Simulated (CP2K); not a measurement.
**C2H7ClPSi+ (SMILES [PH3+][SiH2]/C=C/Cl): MNDO**

What is the vertical ionisation energy of C2H7ClPSi+ at MNDO? 

The calculation is run with CP2K 2026.2.

3 further runs of the same task are left out: 2 that didn't finish, 1 set aside as unsound or not needed.

## 1. The system as given

The species is C2H7ClPSi+ (12 atoms), meant as a singlet with charge +1. SMILES: `[PH3+][SiH2]/C=C/Cl`. The shape is that of a GFN2-xTB optimisation. This is one conformer, not always the lowest.

Bond lengths: P1–Si2 2.396 Å, Si2–C3 1.866 Å, C3–C4 1.339 Å, C4–Cl5 1.697 Å, P1–H6 1.379 Å, P1–H7 1.377 Å, P1–H8 1.377 Å, Si2–H9 1.460 Å, Si2–H10 1.462 Å, C3–H11 1.083 Å, C4–H12 1.083 Å. Some angles: P1–Si2–C3 103.1°, Si2–C3–C4 124.4°, C3–C4–Cl5 123.5°, P1–Si2–H9 98.9°, P1–Si2–H10 98.1°, C3–Si2–H9 114.9°, C3–Si2–H10 119.2°, Si2–P1–H6 119.7°, Si2–P1–H7 118.3°, Si2–P1–H8 117.4°.

## 2. Energy and gradient at MNDO

File molecule.inp:

```
&GLOBAL
   PROJECT molecule
   RUN_TYPE ENERGY_FORCE
   PRINT_LEVEL MEDIUM
&END GLOBAL

&FORCE_EVAL
   METHOD QS
   &DFT
      CHARGE 1
      &QS
         METHOD MNDO
         EPS_DEFAULT 1.0E-10
         &SE
            &COULOMB
               CUTOFF [angstrom] 50
               RC_RANGE [angstrom] 0
            &END COULOMB
            &EXCHANGE
               CUTOFF [angstrom] 50
               RC_RANGE [angstrom] 0
            &END EXCHANGE
         &END SE
      &END QS
      &POISSON
         PERIODIC NONE
         POISSON_SOLVER ANALYTIC
      &END POISSON
      &SCF
         SCF_GUESS ATOMIC
         EPS_SCF 1.0E-07
         MAX_SCF 100
         &DIAGONALIZATION
            ALGORITHM STANDARD
         &END DIAGONALIZATION
         &MIXING
            METHOD DIRECT_P_MIXING
            ALPHA 0.4
         &END MIXING
      &END SCF
      &PRINT
         &MOMENTS
            PERIODIC F
            REFERENCE COM
            MAX_MOMENT 1
         &END MOMENTS
         &MO ON
            ENERGIES T
            OCCUPATION_NUMBERS T
            NDIGITS 6
            &EACH
               QS_SCF 0
            &END EACH
            ADD_LAST NUMERIC
         &END MO
         &HIRSHFELD OFF
         &END HIRSHFELD
      &END PRINT
   &END DFT
   &SUBSYS
      &CELL
         ABC 20.1 20.3 21.3
         PERIODIC NONE
      &END CELL
      &COORD
         P      9.122025    11.336120    11.894660
         Si    11.254965    10.248190    11.975930
         C     11.167255     9.037940    10.557750
         C     11.036985     9.387970     9.271420
         Cl    10.992775     8.268410     7.997130
         H      8.819005    12.316210    12.816560
         H      8.771635    12.002240    10.741100
         H      8.002035    10.547550    12.037400
         H     11.153005     9.648200    13.302870
         H     12.097965    11.436350    11.850160
         H     11.269375     7.983790    10.785170
         H     10.948745    10.419360     8.954180
      &END COORD
   &END SUBSYS
   &PRINT
      &FORCES ON
      &END FORCES
   &END PRINT
&END FORCE_EVAL
```

The run is started by

```
$ OMP_NUM_THREADS=1 cp2k.psmp -i molecule.inp -o molecule.out
```

What it wrote:

```text
CP2K| version string:                                       CP2K version 2026.2
[...]
 GLOBAL| Method name                                                        CP2K
[...]
 GLOBAL| Run type                                                   ENERGY_FORCE
[...]
                             - Atoms:                                         12
[...]
                             - Spherical basis functions:                     27
[...]
 Number of electrons:                                                         30
[...]
     1 P_Mix/Diag. 0.40E+00    0.0     0.95040248       -28.1004343139 -2.81E+01
[...]
    23 DIIS/Diag.  0.44E-07    0.0     0.00000002       -34.7468112386 -2.13E-14
  *** SCF run converged in    23 steps ***
  Core-core repulsion energy [eV]:                           1982.26629553035764
  Core Hamiltonian energy [eV]:                             -1461.60833239301451
  Two-electron integral energy [eV]:                        -2932.33356308244402
  Electronic energy [eV]:                                   -2927.77511393423629
  Total energy [eV]:                                         -945.50881840387876
  Atomic reference energy [eV]:                               953.13305529932427
  Heat of formation [kcal/mol]:                               175.81909353926301
[...]
 SE_DIPOLE| Moment [Debye]          2.06951813      -5.26470334      -6.61576946
 SE_DIPOLE| Derivative [a.u.]       0.00000000       0.00000000       0.00000000
 ENERGY| Total FORCE_EVAL ( QS ) energy [hartree]            -34.746811238564298
 FORCES| Atomic forces [hartree/bohr]
 FORCES|   Atom     x               y               z               |f|
 FORCES|      1 -2.13679165E-02  1.01101257E-02 -1.24262916E-03   2.36716418E-02
 FORCES|      2  1.56963795E-02 -2.50642192E-02 -6.63257270E-03   3.03081249E-02
 FORCES|      3  3.25988270E-03  4.52315266E-02  3.85478442E-02   5.95185192E-02
 FORCES|      4  1.01395011E-03  1.08470102E-02  1.96941866E-02   2.25065926E-02
 FORCES|      5 -1.00865793E-03 -1.65037921E-02 -2.27821486E-02   2.81499349E-02
 FORCES|      6  6.89038580E-03 -1.15129613E-02 -8.91568748E-03   1.61094748E-02
 FORCES|      7  6.34466976E-03 -7.62821774E-03  1.17810287E-02   1.54025055E-02
 FORCES|      8  1.37384693E-02  5.97911277E-03 -9.67708664E-04   1.50143860E-02
 FORCES|      9  4.19468011E-04  1.68417550E-02 -3.32909075E-02   3.73109258E-02
 FORCES|     10 -2.40130489E-02 -2.94612850E-02  1.42339876E-03   3.80344567E-02
 FORCES|     11 -3.64362284E-04 -5.30203521E-03  8.15456823E-03   9.73351531E-03
 FORCES|     12 -6.09219509E-04  6.46298037E-03 -5.76937241E-03   8.68486739E-03
 FORCES| Sum    -2.53269627E-16  1.66533454E-16  2.16493490E-15
[...]
```

Run time: 0.2 s. Hardware: 1 thread of Arm Neoverse V2, shared host.

## 3. Doublet [C2H7ClPSi]2+, same level

File molecule.inp:

```
&GLOBAL
  PROJECT_NAME molecule
  RUN_TYPE ENERGY_FORCE
  PRINT_LEVEL MEDIUM
&END
&FORCE_EVAL
  METHOD QS
  &DFT
    CHARGE 2
    MULTIPLICITY 2
    UKS T
    &QS
      METHOD MNDO
      EPS_DEFAULT 1.0E-10
      &SE
        &COULOMB
          CUTOFF [angstrom] 50
          RC_RANGE [angstrom] 0
        &END
        &EXCHANGE
          CUTOFF [angstrom] 50
          RC_RANGE [angstrom] 0
        &END
      &END
    &END
    &POISSON
      PERIODIC NONE
      POISSON_SOLVER ANALYTIC
    &END
    &SCF
      SCF_GUESS ATOMIC
      EPS_SCF 1.0E-07
      MAX_SCF 80
      ADDED_MOS 4
      &DIAGONALIZATION
        ALGORITHM STANDARD
      &END
      &MIXING
        METHOD DIRECT_P_MIXING
        ALPHA 0.4
      &END
    &END
    &PRINT
      &MOMENTS
        PERIODIC F
        REFERENCE COM
        MAX_MOMENT 1
      &END
      &MO ON
        ENERGIES T
        OCCUPATION_NUMBERS T
        NDIGITS 6
        &EACH
          QS_SCF 0
        &END
        ADD_LAST NUMERIC
      &END
      &HIRSHFELD OFF
      &END
    &END
  &END
  &SUBSYS
    &CELL
      ABC 20.1 20.3 21.3
      PERIODIC NONE
    &END
    &COORD
      P      9.122025    11.336120    11.894660
      Si    11.254965    10.248190    11.975930
      C     11.167255     9.037940    10.557750
      C     11.036985     9.387970     9.271420
      Cl    10.992775     8.268410     7.997130
      H      8.819005    12.316210    12.816560
      H      8.771635    12.002240    10.741100
      H      8.002035    10.547550    12.037400
      H     11.153005     9.648200    13.302870
      H     12.097965    11.436350    11.850160
      H     11.269375     7.983790    10.785170
      H     10.948745    10.419360     8.954180
    &END
  &END
  &PRINT
    &FORCES ON
    &END
  &END
&END
```

The run is started by

```
$ OMP_NUM_THREADS=1 cp2k.psmp -i molecule.inp -o molecule.out
```

What it wrote:

```text
CP2K| version string:                                       CP2K version 2026.2
[...]
 GLOBAL| Method name                                                        CP2K
[...]
 GLOBAL| Run type                                                   ENERGY_FORCE
[...]
                             - Atoms:                                         12
[...]
                             - Spherical basis functions:                     27
[...]
 Number of electrons:                                                         15
[...]
     1 P_Mix/Diag. 0.40E+00    0.0     0.47257991       -27.4999249207 -2.75E+01
[...]
    33 DIIS/Diag.  0.12E-06    0.0     0.00000009       -34.2388643576 -1.99E-13
  *** SCF run converged in    33 steps ***
  Core-core repulsion energy [eV]:                           1982.26629553035764
  Core Hamiltonian energy [eV]:                             -1421.76648733538855
  Two-electron integral energy [eV]:                        -2984.37337808340089
  Electronic energy [eV]:                                   -2913.95317637708877
  Total energy [eV]:                                         -931.68688084673136
  Atomic reference energy [eV]:                               953.13305529932427
  Heat of formation [kcal/mol]:                               494.56057095921062
[...]
 SE_DIPOLE| Moment [Debye]          0.09732276      -2.36419480      -3.59473742
 SE_DIPOLE| Derivative [a.u.]       0.00000000       0.00000000       0.00000000
 ENERGY| Total FORCE_EVAL ( QS ) energy [hartree]            -34.238864357582202
 FORCES| Atomic forces [hartree/bohr]
 FORCES|   Atom     x               y               z               |f|
 FORCES|      1 -1.40595096E-02  2.14013132E-03 -7.17653564E-03   1.59296151E-02
 FORCES|      2  9.32159951E-03  9.94473141E-03  3.68385821E-02   3.92793970E-02
 FORCES|      3  1.10872481E-02  6.37943377E-03  1.00177415E-01   1.00990785E-01
 FORCES|      4 -9.53451011E-03  4.13339805E-03 -1.03351871E-01   1.03873005E-01
 FORCES|      5  3.67483643E-04  5.77351522E-03  3.84548767E-03   6.94667530E-03
 FORCES|      6  7.46370168E-03 -8.16485977E-03 -4.63177170E-03   1.19927097E-02
 FORCES|      7  5.37541440E-03 -5.25895789E-03  1.06049320E-02   1.30006269E-02
 FORCES|      8  1.08967459E-02  4.72142877E-03  5.50269904E-04   1.18883875E-02
 FORCES|      9  2.94708214E-04  1.23443780E-02 -3.60264588E-02   3.80838057E-02
 FORCES|     10 -2.17810390E-02 -3.20142496E-02 -3.97953019E-03   3.89250883E-02
 FORCES|     11  1.32831423E-03 -1.28264666E-02  1.04252993E-02   1.65822052E-02
 FORCES|     12 -7.60156959E-04  1.28275173E-02 -7.27581842E-03   1.47668741E-02
 FORCES| Sum    -2.44596010E-16  5.82867088E-16  1.47104551E-15
[...]
```

It took 0.26 s on 1 thread of Arm Neoverse V2, shared host.

## 4. Summary of results

Level: MNDO.

| quantity | value |
| --- | --- |
| singlet C2H7ClPSi+: total energy | -34.74681 Eh |
| singlet C2H7ClPSi+: HOMO energy | -14.34 eV |
| singlet C2H7ClPSi+: heat of formation at this unrelaxed shape | 175.8 kcal/mol |
| singlet C2H7ClPSi+: largest force on an atom | 3.061 eV/Å |
| doublet [C2H7ClPSi]2+: total energy | -34.23886 Eh |
| doublet [C2H7ClPSi]2+: HOMO energy (highest over α and β) | -21.08 eV |
| doublet [C2H7ClPSi]2+: LUMO energy (lowest over α and β) | -13.35 eV |
| doublet [C2H7ClPSi]2+: heat of formation at this unrelaxed shape | 494.6 kcal/mol |
| doublet [C2H7ClPSi]2+: largest force on an atom | 5.341 eV/Å |
| vertical ionisation energy (to the doublet dication) | 13.822 eV |

The vertical ionisation energy comes to 13.82 eV (319 kcal/mol). The largest force (singlet C2H7ClPSi+) is 3.06 eV/Å: the shape isn't a stationary point for this species at this level.
